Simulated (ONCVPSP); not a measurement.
# Iron: generating and testing an ONCV potential

Aim: build the potential from the settings below, then test how well it stands in for the atom: other configurations, scattering, ghost states and the plane-wave cutoff that it needs.

Program: ONCVPSP 4.0.1. Reference atom: PBE, fully relativistic, spherical and spin-unpolarised. All values are calculated.

## Step 1: The atom and the settings

The settings as typed:

```json
{
 "element": "iron (Fe, Z = 26)",
 "type": "optimised norm-conserving Vanderbilt (ONCV)",
 "frozen core": "[Ne] 3s2",
 "valence charge": "14",
 "reference configuration": "3p6 3d6 4s1.5 4p0.5",
 "partial waves": "4s: rc 2.05 bohr, ncon 4, nbas 8, qcut 2.6 1/bohr, 2 projectors, debl 1 Ha; 3p+4p: rc 1.55 bohr, ncon 5, nbas 10, qcut 9.5 1/bohr, 2 projectors; 3d: rc 1.35 bohr, ncon 4, nbas 8, qcut 12.3 1/bohr, 2 projectors, debl 2.8 Ha",
 "local potential": "polynomial inside 1.15 bohr (lpopt 2, dvloc0 6 Ha)",
 "core correction": "Teter function, fcfact 5.25, rcfact 1.7"
}
```

An earlier all-electron run gives the scale for the radii.

All-electron outer shells of the reference configuration (PBE, scalar-relativistic, ld1.x):

```json
{"shell": "2p", "level (eV)": "-699.32", "outermost node (bohr)": "–", "outermost maximum (bohr)": "0.18"}
{"shell": "3s", "level (eV)": "-94.93", "outermost node (bohr)": "0.33", "outermost maximum (bohr)": "0.70"}
{"shell": "3p", "level (eV)": "-60.96", "outermost node (bohr)": "0.30", "outermost maximum (bohr)": "0.72"}
{"shell": "3d", "level (eV)": "-8.39", "outermost node (bohr)": "–", "outermost maximum (bohr)": "0.71"}
{"shell": "4s", "level (eV)": "-5.86", "outermost node (bohr)": "1.00", "outermost maximum (bohr)": "2.38"}
{"shell": "4p", "level (eV)": "-1.75", "outermost node (bohr)": "1.10", "outermost maximum (bohr)": "3.25"}
```

## Step 2: The generation run

File Fe.dat:

```
# ATOM AND REFERENCE CONFIGURATION
# atsym  z   nc   nv     iexc    psfile
  Fe 26.00    4    4        4      upf
#
#   n    l    f
    1    0    2.00
    2    0    2.00
    2    1    6.00
    3    0    2.00
    3    1    6.00
    3    2    6.00
    4    0    1.50
    4    1    0.50
#
# PSEUDOPOTENTIAL AND OPTIMIZATION
# lmax
    2
#
#   l,   rc,      ep,       ncon, nbas, qcut
    0    2.05    0.00    4    8    2.60
    1    1.55    0.00    5   10    9.50
    2    1.35    0.00    4    8   12.30
#
# LOCAL POTENTIAL
# lloc, lpopt,  rc(5),   dvloc0
    4    2    1.15    6.00
#
# VANDERBILT-KLEINMAN-BYLANDER PROJECTORs
# l, nproj, debl
    0    2    1.00
    1    2    3.80
    2    2    2.80
#
# MODEL CORE CHARGE
# icmod, fcfact, rcfact
    3    5.25    1.70
#
# LOG DERIVATIVE ANALYSIS
# epsh1, epsh2, depsh
   -4.00    5.00    0.02
#
# OUTPUT GRID
# rlmax, drl
    6.00    0.01
#
# TEST CONFIGURATIONS
# ncnf
    4
# nvcnf
#   n    l    f
    4
    3    1    6.00
    3    2    6.00
    4    0    2.00
    4    1    0.00
#
    4
    3    1    6.00
    3    2    6.00
    4    0    1.00
    4    1    0.00
#
    4
    3    1    6.00
    3    2    6.00
    4    0    0.00
    4    1    0.00
#
    4
    3    1    6.00
    3    2    5.00
    4    0    2.00
    4    1    0.00
#
```

Command:

```sh
$ oncvpspr.x < Fe.dat > Fe.out
```

Output in Fe.out (without the consistency checks and plot data):

```text
ONCVPSP  (Optimized Norm-Conservinng Vanderbilt PSeudopotential)
relativistic version 4.0.1

#   n    l    f        energy (Ha)
    1    0    2.00    -2.5718368D+02
    2    0    2.00    -3.0147517D+01
    2    1    6.00    -2.5539703D+01    -2.5998381D+01
    3    0    2.00    -3.4877420D+00
    3    1    6.00    -2.2208865D+00    -2.2775282D+00
    3    2    6.00    -3.0601900D-01    -3.1163074D-01
    4    0    1.50    -2.1542630D-01
    4    1    0.50    -6.3891171D-02    -6.5640594D-02

Reference configufation results
  iterations    34
  all-electron total energy (Ha)   -1.27240140D+03

Begin loop to  construct optimized pseudo wave functions
and semi-local pseudopoentials for all angular momenta

   Wellstate for l =  0  n =  5 kap= -1
     eigenvalue =   0.7846
     asymptotic potential =   1.2846
     half-point radius =  4.0745

Calculating optimized projector #   1

 for l=   0

    Fraction of norm inside rc  0.221910
    Optimizing pswf for qcut=   2.60 a_B^-1,  ecut=   3.39 Ha
    Residual kinetic energy error=  3.25D-03 Ha

    Energy error per electron        Cutoff
         Ha          eV             Ha
         0.01000     0.27211        2.46
         0.00100     0.02721        6.36
         0.00010     0.00272       29.68
         0.00001     0.00027       39.14

Calculating optimized projector #   2

 for l=   0

    Fraction of norm inside rc  0.216053
    Optimizing pswf for qcut=   2.60 a_B^-1,  ecut=   3.39 Ha
    Residual kinetic energy error=  2.18D-02 Ha

    Energy error per electron        Cutoff
         Ha          eV             Ha
         0.01000     0.27211        4.05
         0.00100     0.02721       27.80
         0.00010     0.00272       53.78
         0.00001     0.00027       64.00

Calculating optimized projector #   1

 for l=   1

    Fraction of norm inside rc  0.956016
    Optimizing pswf for qcut=   9.51 a_B^-1,  ecut=  45.24 Ha
    Residual kinetic energy error=  6.11D-07 Ha

    Energy error per electron        Cutoff
         Ha          eV             Ha
         0.01000     0.27211       24.54
         0.00100     0.02721       31.08
         0.00010     0.00272       36.49
         0.00001     0.00027       40.77

Calculating optimized projector #   2

 for l=   1

    Fraction of norm inside rc  0.021977
    Optimizing pswf for qcut=   9.51 a_B^-1,  ecut=  45.24 Ha
    Residual kinetic energy error=  5.52D-08 Ha

    Energy error per electron        Cutoff
         Ha          eV             Ha
         0.01000     0.27211       14.49
         0.00100     0.02721       22.74
         0.00010     0.00272       29.83
         0.00001     0.00027       35.73

Calculating optimized projector #   1

 for l=   1

    Fraction of norm inside rc  0.958800
    Optimizing pswf for qcut=   9.51 a_B^-1,  ecut=  45.24 Ha
    Residual kinetic energy error=  7.37D-07 Ha

    Energy error per electron        Cutoff
         Ha          eV             Ha
         0.01000     0.27211       24.86
         0.00100     0.02721       31.42
         0.00010     0.00272       36.74
         0.00001     0.00027       41.01

Calculating optimized projector #   2

 for l=   1

    Fraction of norm inside rc  0.022965
    Optimizing pswf for qcut=   9.51 a_B^-1,  ecut=  45.24 Ha
    Residual kinetic energy error=  7.27D-08 Ha

    Energy error per electron        Cutoff
         Ha          eV             Ha
         0.01000     0.27211       14.89
         0.00100     0.02721       23.17
         0.00010     0.00272       30.27
         0.00001     0.00027       36.27

   Wellstate for l =  2  n =  5 kap= -3
     eigenvalue =   2.4940
     asymptotic potential =   2.9940
     half-point radius =  3.1366

Calculating optimized projector #   1

 for l=   2

    Fraction of norm inside rc  0.719789
    Optimizing pswf for qcut=  12.31 a_B^-1,  ecut=  75.73 Ha
    Residual kinetic energy error=  5.77D-07 Ha

    Energy error per electron        Cutoff
         Ha          eV             Ha
         0.01000     0.27211       46.48
         0.00100     0.02721       55.85
         0.00010     0.00272       63.14
         0.00001     0.00027       68.89

Calculating optimized projector #   2

 for l=   2

    Fraction of norm inside rc  0.088592
    Optimizing pswf for qcut=  12.31 a_B^-1,  ecut=  75.73 Ha
    Residual kinetic energy error=  3.13D-06 Ha

    Energy error per electron        Cutoff
         Ha          eV             Ha
         0.01000     0.27211       46.49
         0.00100     0.02721       57.41
         0.00010     0.00272       65.88
         0.00001     0.00027       72.40

   Wellstate for l =  2  n =  5 kap=  2
     eigenvalue =   2.4884

Calculating optimized projector #   1

 for l=   2

    Fraction of norm inside rc  0.723288
    Optimizing pswf for qcut=  12.31 a_B^-1,  ecut=  75.73 Ha
    Residual kinetic energy error=  5.76D-07 Ha

    Energy error per electron        Cutoff
         Ha          eV             Ha
         0.01000     0.27211       46.55
         0.00100     0.02721       55.91
         0.00010     0.00272       63.19
         0.00001     0.00027       68.91

Calculating optimized projector #   2

 for l=   2

    Fraction of norm inside rc  0.088748
    Optimizing pswf for qcut=  12.31 a_B^-1,  ecut=  75.73 Ha
    Residual kinetic energy error=  3.19D-06 Ha

    Energy error per electron        Cutoff
         Ha          eV             Ha
         0.01000     0.27211       46.55
         0.00100     0.02721       57.47
         0.00010     0.00272       65.93
         0.00001     0.00027       72.46

Construct Vanderbilt / Kleinmman-Bylander projectors

B matrix Hermiticity error, ll=  0  kap= -1
   1   2    4.0502D-05

  Orthonormal projector coefficients  5.1205E+00  1.3907E+00

B matrix Hermiticity error, ll=  1  kap= -2
   1   2    1.1589D-04

  Orthonormal projector coefficients -8.9950E+00 -2.6686E+00

B matrix Hermiticity error, ll=  1  kap=  1
   1   2    1.2115D-04

  Orthonormal projector coefficients -9.1645E+00 -2.7225E+00

B matrix Hermiticity error, ll=  2  kap= -3
   1   2   -2.4936D-04

  Orthonormal projector coefficients -1.8582E+01 -5.7918E+00

B matrix Hermiticity error, ll=  2  kap=  2
   1   2   -2.5067D-04

  Orthonormal projector coefficients -1.8618E+01 -5.8095E+00

 Orthonormal scalar projector coefficients, l =  1
 -9.0514E+00 -2.6866E+00 -2.4475E-05 -1.0918E-06

 Orthonormal spin-orbit projector coefficients, l =  1
  1.2132E-01  3.0631E-02 -2.6768E-03 -2.6131E-04

 Orthonormal scalar projector coefficients, l =  2
 -1.8596E+01 -5.7989E+00 -4.9044E-07 -3.5735E-08

 Orthonormal spin-orbit projector coefficients, l =  2
  1.6044E-02  5.6158E-03 -2.3497E-04 -3.9675E-05

Model core correction analysis
  based on d2Exc/dn_idn_j

d2excae - all-electron derivatives

   -2.872881D-02   -2.125830D-02   -1.961684D-03   -7.117495D-04
   -2.125838D-02   -1.981080D-02   -6.036885D-03   -2.579686D-03
   -1.961495D-03   -6.036019D-03   -2.691051D-02   -2.079056D-02
   -7.117057D-04   -2.578771D-03   -2.078730D-02   -2.545064D-02

d2excps - pseudofunction derivatives with no core correction

   -4.430718D-02   -3.432462D-02   -2.152898D-03   -1.048421D-03
   -3.432503D-02   -3.018851D-02   -7.528179D-03   -3.232945D-03
   -2.152350D-03   -7.526330D-03   -3.236002D-02   -2.466923D-02
   -1.048330D-03   -3.231219D-03   -2.466607D-02   -2.982719D-02

rms 2nd derivative error    6.965927E-03

rmatch, rhocmatch    0.4400   33.1639

Teter function model core charge with specified parameters

d2excps - pseudofunction derivatives with core correction

   -3.683307D-02   -3.002654D-02   -2.125406D-03   -8.040061D-04
   -3.002675D-02   -2.742382D-02   -7.515546D-03   -3.094753D-03
   -2.124857D-03   -7.513697D-03   -3.235923D-02   -2.466797D-02
   -8.038928D-04   -3.093022D-03   -2.466482D-02   -2.981919D-02

rms 2nd derivative error    4.751422E-03

Pseudoatom total energy  -88.760408

Diagnostic tests using Vanderbilt-Kleinman-Bylander pseudopotentials
  relativistic with J = L +/- 1/2 projectors

   l  kap   rcore       rmatch      e in        delta e    norm test   slope test

   0  -1   2.0591469   2.1216671  -0.2154263  -0.0000003   1.0000168   1.0000099
   0  -1   2.0591469   2.1216671   0.7845737   0.0000030   1.0001188   1.0001188

   1  -2   1.5544696   1.6016667  -2.2208865  -0.0000022   1.0001646   1.0001636
   1   1   1.5544696   1.6016667  -2.2775282  -0.0000008   1.0001722   1.0001632
   1  -2   1.5544696   1.6016667  -0.0638912   0.0000012   1.0000275   1.0000230
   1   1   1.5544696   1.6016667  -0.0656406   0.0000042   1.0000582   1.0000532

   2  -3   1.3546549   1.3957852  -0.3060190  -0.0000087   1.0000923   1.0001241
   2   2   1.3546549   1.3957852  -0.3116307   0.0000058   1.0001034   1.0000781
   2  -3   1.3546549   1.3957852   2.4939810   0.0000559   1.0002009   1.0002009
   2   2   1.3546549   1.3957852   2.4924286   0.0000635   1.0001990   1.0001990

Diagnostic tests using Vanderbilt-Kleinman-Bylander pseudopotentials
  relativistic with scalar and spin-orbit non-local projectors

   l  kap   rcore       rmatch      e in        delta e    norm test   slope test

   0  -1   2.0591469   2.1216671  -0.2154263  -0.0000003   1.0000168   1.0000099
   0  -1   2.0591469   2.1216671   0.7845737   0.0000030   1.0001188   1.0001188

   1  -2   1.5544696   1.6016667  -2.2208865  -0.0000016   1.0001646   1.0001638
   1   1   1.5544696   1.6016667  -2.2775282  -0.0000003   1.0001722   1.0001633
   1  -2   1.5544696   1.6016667  -0.0638912   0.0000012   1.0000275   1.0000230
   1   1   1.5544696   1.6016667  -0.0656406   0.0000042   1.0000583   1.0000532

   2  -3   1.3546549   1.3957852  -0.3060190  -0.0000087   1.0000923   1.0001242
   2   2   1.3546549   1.3957852  -0.3116307   0.0000059   1.0001034   1.0000782
   2  -3   1.3546549   1.3957852   2.4939810   0.0000559   1.0002009   1.0002009
   2   2   1.3546549   1.3957852   2.4924286   0.0000635   1.0001989   1.0001989

Ghost test for J = L + 1/2

 Testing for bound ghosts
   n   l    E NL Schr. Eq   E Basis Diag.   E Cutoff

   1   0       -0.215427       -0.204536     61.31

   2   1       -2.220889       -2.220875    207.71
   3   1       -0.063890        0.084844    207.71

   3   2       -0.306028       -0.300915    187.73

 Testing for highly-localized positive-energy ghosts
       l    <radius>/rc     E Basis Diag.   E Cutoff

       0        0.910528        3.267899     61.31  WARNING - GHOST(+)

Ghost test for J = L - 1/2

 Testing for bound ghosts
   n   l    E NL Schr. Eq   E Basis Diag.   E Cutoff

   1   0       -0.215427       -0.204536     61.31

   2   1       -2.277529       -2.277515    207.71
   3   1       -0.065636        0.079356    207.71

   3   2       -0.311625       -0.306682    187.73

 Testing for highly-localized positive-energy ghosts
       l    <radius>/rc     E Basis Diag.   E Cutoff

       0        0.910528        3.267899     61.31  WARNING - GHOST(+)

Test configuration 0

   n   l kap    f        eae           eps        diff
   1   0  -1  2.0000 -257.18367960
   2   0  -1  2.0000  -30.14751749
   2   1  -2  4.0000  -25.53970329
   2   1   1  2.0000  -25.99838104
   3   0  -1  2.0000   -3.48774196
   3   1  -2  4.0000   -2.22088653   -2.22088873   -2.20E-06
   3   1   1  2.0000   -2.27752824   -2.27752908   -8.42E-07
   3   2  -3  3.6000   -0.30601900   -0.30602771   -8.71E-06
   3   2   2  2.4000   -0.31163074   -0.31162491    5.83E-06
   4   0  -1  1.5000   -0.21542630   -0.21542657   -2.77E-07
   4   1  -2  0.3333   -0.06389117   -0.06388999    1.18E-06
   4   1   1  0.1667   -0.06564059   -0.06563640    4.19E-06

    Total energies and differences
      AE_ref= -1.27240140E+03  AE_tst= -1.27240140E+03  dif=  0.00E+00
      PS_ref= -8.87604085E+01  PS_tst= -8.87604085E+01  dif= -2.54E-12
      PSP excitation error=  2.54E-12

Test configuration 1

   n   l kap    f        eae           eps        diff
   1   0  -1  2.0000 -257.15001016
   2   0  -1  2.0000  -30.11567543
   2   1  -2  4.0000  -25.50775347
   2   1   1  2.0000  -25.96641888
   3   0  -1  2.0000   -3.45429830
   3   1  -2  4.0000   -2.18733480   -2.18859893   -1.26E-03
   3   1   1  2.0000   -2.24400391   -2.24529168   -1.29E-03
   3   2  -3  3.6000   -0.27358083   -0.27429423   -7.13E-04
   3   2   2  2.4000   -0.27916795   -0.27987337   -7.05E-04
   4   0  -1  2.0000   -0.19446407   -0.19432798    1.36E-04
   4   1  -2  0.0000   -0.04818164   -0.04818164    0.00E+00
   4   1   1  0.0000   -0.04977629   -0.04977629    0.00E+00

    Total energies and differences
      AE_ref= -1.27240140E+03  AE_tst= -1.27247554E+03  dif= -7.41E-02
      PS_ref= -8.87604085E+01  PS_tst= -8.88345033E+01  dif= -7.41E-02
      PSP excitation error= -3.95E-05

Test configuration 2

   n   l kap    f        eae           eps        diff
   1   0  -1  2.0000 -257.46580213
   2   0  -1  2.0000  -30.42438674
   2   1  -2  4.0000  -25.81703666
   2   1   1  2.0000  -26.27575881
   3   0  -1  2.0000   -3.76760166
   3   1  -2  4.0000   -2.50116925   -2.50007300    1.10E-03
   3   1   1  2.0000   -2.55773237   -2.55662348    1.11E-03
   3   2  -3  3.6000   -0.58410111   -0.58354786    5.53E-04
   3   2   2  2.4000   -0.58977319   -0.58920324    5.70E-04
   4   0  -1  1.0000   -0.45303649   -0.45315920   -1.23E-04
   4   1  -2  0.0000   -0.26869841   -0.26869841    0.00E+00
   4   1   1  0.0000   -0.27167758   -0.27167758    0.00E+00

    Total energies and differences
      AE_ref= -1.27240140E+03  AE_tst= -1.27215474E+03  dif=  2.47E-01
      PS_ref= -8.87604085E+01  PS_tst= -8.85137292E+01  dif=  2.47E-01
      PSP excitation error= -1.18E-05

Test configuration 3

   n   l kap    f        eae           eps        diff
   1   0  -1  2.0000 -257.83638984
   2   0  -1  2.0000  -30.78444294
   2   1  -2  4.0000  -26.17793490
   2   1   1  2.0000  -26.63674226
   3   0  -1  2.0000   -4.13242838
   3   1  -2  4.0000   -2.86615709   -2.86112463    5.03E-03
   3   1   1  2.0000   -2.92265267   -2.91754179    5.11E-03
   3   2  -3  3.6000   -0.94274135   -0.93984593    2.90E-03
   3   2   2  2.4000   -0.94853566   -0.94560955    2.93E-03
   4   0  -1  0.0000   -0.74220355   -0.74220355    0.00E+00
   4   1  -2  0.0000   -0.52389312   -0.52389312    0.00E+00
   4   1   1  0.0000   -0.52831067   -0.52831067    0.00E+00

    Total energies and differences
      AE_ref= -1.27240140E+03  AE_tst= -1.27155928E+03  dif=  8.42E-01
      PS_ref= -8.87604085E+01  PS_tst= -8.79180096E+01  dif=  8.42E-01
      PSP excitation error= -2.79E-04

Test configuration 4

   n   l kap    f        eae           eps        diff
   1   0  -1  2.0000 -257.71478694
   2   0  -1  2.0000  -30.70630577
   2   1  -2  4.0000  -26.09613606
   2   1   1  2.0000  -26.55459472
   3   0  -1  2.0000   -4.00806526
   3   1  -2  4.0000   -2.73340059   -2.73985508   -6.45E-03
   3   1   1  2.0000   -2.79133283   -2.79780413   -6.47E-03
   3   2  -3  3.0000   -0.78869716   -0.79156960   -2.87E-03
   3   2   2  2.0000   -0.79499276   -0.79784420   -2.85E-03
   4   0  -1  2.0000   -0.51634615   -0.51436990    1.98E-03
   4   1  -2  0.0000   -0.31098011   -0.31098011    0.00E+00
   4   1   1  0.0000   -0.31469719   -0.31469719    0.00E+00

    Total energies and differences
      AE_ref= -1.27240140E+03  AE_tst= -1.27195346E+03  dif=  4.48E-01
      PS_ref= -8.87604085E+01  PS_tst= -8.83105931E+01  dif=  4.50E-01
      PSP excitation error= -1.87E-03
```

Run time: 5.8 s. Hardware: 1 thread, shared host.

Densities times 4π (e/bohr³); a dash where the program caps the true core:

| r (bohr) | pseudo valence | true core | model core |
| --- | --- | --- | --- |
| 0.103 | 2.546 | – | 164 |
| 0.308 | 20.83 | – | 100.9 |
| 0.513 | 35.63 | 16.34 | 36.4 |
| 0.718 | 27.45 | 6.317 | 6.674 |
| 0.923 | 13.69 | 2.613 | 0.4059 |
| 1.128 | 6.054 | 0.9182 | 7.608e-05 |
| 1.332 | 2.812 | 0.2989 | 0.002079 |
| 1.538 | 1.408 | 0.09273 | 4.764e-05 |
| 1.743 | 0.7859 | 0.02845 | 7.378e-05 |
| 1.948 | 0.4864 | 0.008684 | 1.062e-05 |
| 2.153 | 0.3261 | 0.002649 | 4.615e-06 |
| 2.358 | 0.2309 | 0.0008096 | 0 |
| 2.562 | 0.1693 | 0.0002496 | 0 |

## Step 3: The configuration tests of the same run

Excitation and ionisation energies from 3p6 3d6 4s1.5 4p0.5, with the error of the potential.

```tsv
valence configuration	charge	ΔE all-electron (eV)	error AE − PS (meV)
3p6 3d6 4s2 4p0	0	-2.017	-1.1
3p6 3d6 4s1 4p0	+1	6.712	-0.3
3p6 3d6 4s0 4p0	+2	22.915	-7.6
3p6 3d5 4s2 4p0	+1	12.189	-51
```

## Step 4: Does it scatter like the atom?

Taken from the files of the generation run. The phase is arctan(r·R′/R) of the radial function R, unwrapped, with energies in Ha. A pole is an energy at which the radial function vanishes at the test radius. The pseudo phase is shifted by a multiple of π to meet the all-electron one at the reference energy. Levels narrower than the energy grid can be missing from the poles. The last column is the largest difference on the grid between −0.5 and +0.5 Ha.

```tsv
channel	radius (bohr)	reference (Ha)	poles AE	poles PS	window around the reference with phases within 0.05 rad (Ha)	largest difference near zero (rad)
s	2.08	-0.22	-3.46, 1.94	1.90, 3.86	-3.3 to 2.6	0.000
p3/2	1.57	-0.06	-1.90	-1.90	the whole range	0.000
p1/2	1.57	-0.07	-1.97	-1.97	the whole range	0.000
d5/2	1.37	-0.31	0.61	0.61	the whole range	0.000
d3/2	1.37	-0.31	0.60	0.60	the whole range	0.000
```

Phases (rad) along the scan:

| E (Ha) | s AE | s PS | p3/2 AE | p3/2 PS |
| --- | --- | --- | --- | --- |
| -3.98 | 1.321 | -1.794 | 1.176 | 1.176 |
| -3.50 | -1.162 | -1.815 | 1.077 | 1.077 |
| -3.02 | -1.819 | -1.843 | 0.814 | 0.814 |
| -2.54 | -1.871 | -1.883 | -0.500 | -0.500 |
| -2.06 | -1.935 | -1.942 | -1.472 | -1.472 |
| -1.58 | -2.037 | -2.042 | -1.693 | -1.693 |
| -1.10 | -2.242 | -2.245 | -1.812 | -1.812 |
| -0.62 | -2.769 | -2.770 | -1.917 | -1.917 |
| -0.14 | -3.766 | -3.766 | -2.044 | -2.044 |
| 0.34 | -4.300 | -4.300 | -2.234 | -2.234 |
| 0.82 | -4.509 | -4.509 | -2.569 | -2.569 |
| 1.30 | -4.619 | -4.619 | -3.143 | -3.143 |
| 1.78 | -4.691 | -4.695 | -3.749 | -3.748 |
| 2.26 | -4.750 | -4.766 | -4.114 | -4.114 |
| 2.74 | -4.808 | -4.892 | -4.313 | -4.312 |
| 3.22 | -4.878 | -7.272 | -4.431 | -4.430 |
| 3.70 | -4.986 | -7.819 | -4.508 | -4.508 |
| 4.18 | -5.221 | -7.905 | -4.564 | -4.564 |
| 4.66 | -6.033 | -7.966 | -4.607 | -4.606 |

## Step 5: Convergence and ghost test

Read off the output, the cutoffs (Ha) at which the residual kinetic energy of the hardest occupied pseudo-wave falls to 1 and 0.1 mHa per electron: 56 Ha and 63 Ha.

The program's own ghost test: no bound ghost flagged; GHOST(+) flagged for s at 88.9 eV.

Cutoff (Ha) at which the first wave of each channel reaches a given error (Ha per electron):

| error | s | p | d |
| --- | --- | --- | --- |
| 1.0e-02 | 2.5 | 24.5 | 46.5 |
| 3.2e-03 | 3.5 | 28.0 | 51.6 |
| 1.0e-03 | 6.4 | 31.1 | 55.9 |
| 3.2e-04 | 15.0 | 33.8 | 59.8 |
| 1.0e-04 | 29.7 | 36.5 | 63.1 |
| 3.2e-05 | 35.8 | 38.6 | 66.3 |
| 1.0e-05 | 39.1 | 40.8 | 68.9 |

## Step 6: Outcome

| quantity | value |
| --- | --- |
| cutoffs for 1 and 0.1 mHa per electron, occupied waves | 56 Ha and 63 Ha |
| bound ghosts | none found |
| GHOST(+) flags | s at 89 eV |
| largest test error (AE − PS) | -51 meV, for 3p6 3d5 4s2 4p0 |
| largest phase difference near zero energy, channels read | 0.000 rad |
| rms error of d²Exc/dn², without and with the model core | 6.97 and 4.75 mHa |

What this shows: The worst unpolarised test, 3p6 3d5 4s2 4p0, is off by 51 meV on 12.2 eV; by total energies transferability rates as fair. By its cutoff, 56 Ha for the looser tolerance, it is hard. At the looser tolerance the 3d wave is the slowest; 3p needs 31 Ha. It is free of bound ghosts as far as tested. Near zero energy the phases of the channels with partial waves agree within 0.001 rad. The program also flags highly localised states, GHOST(+) (s).
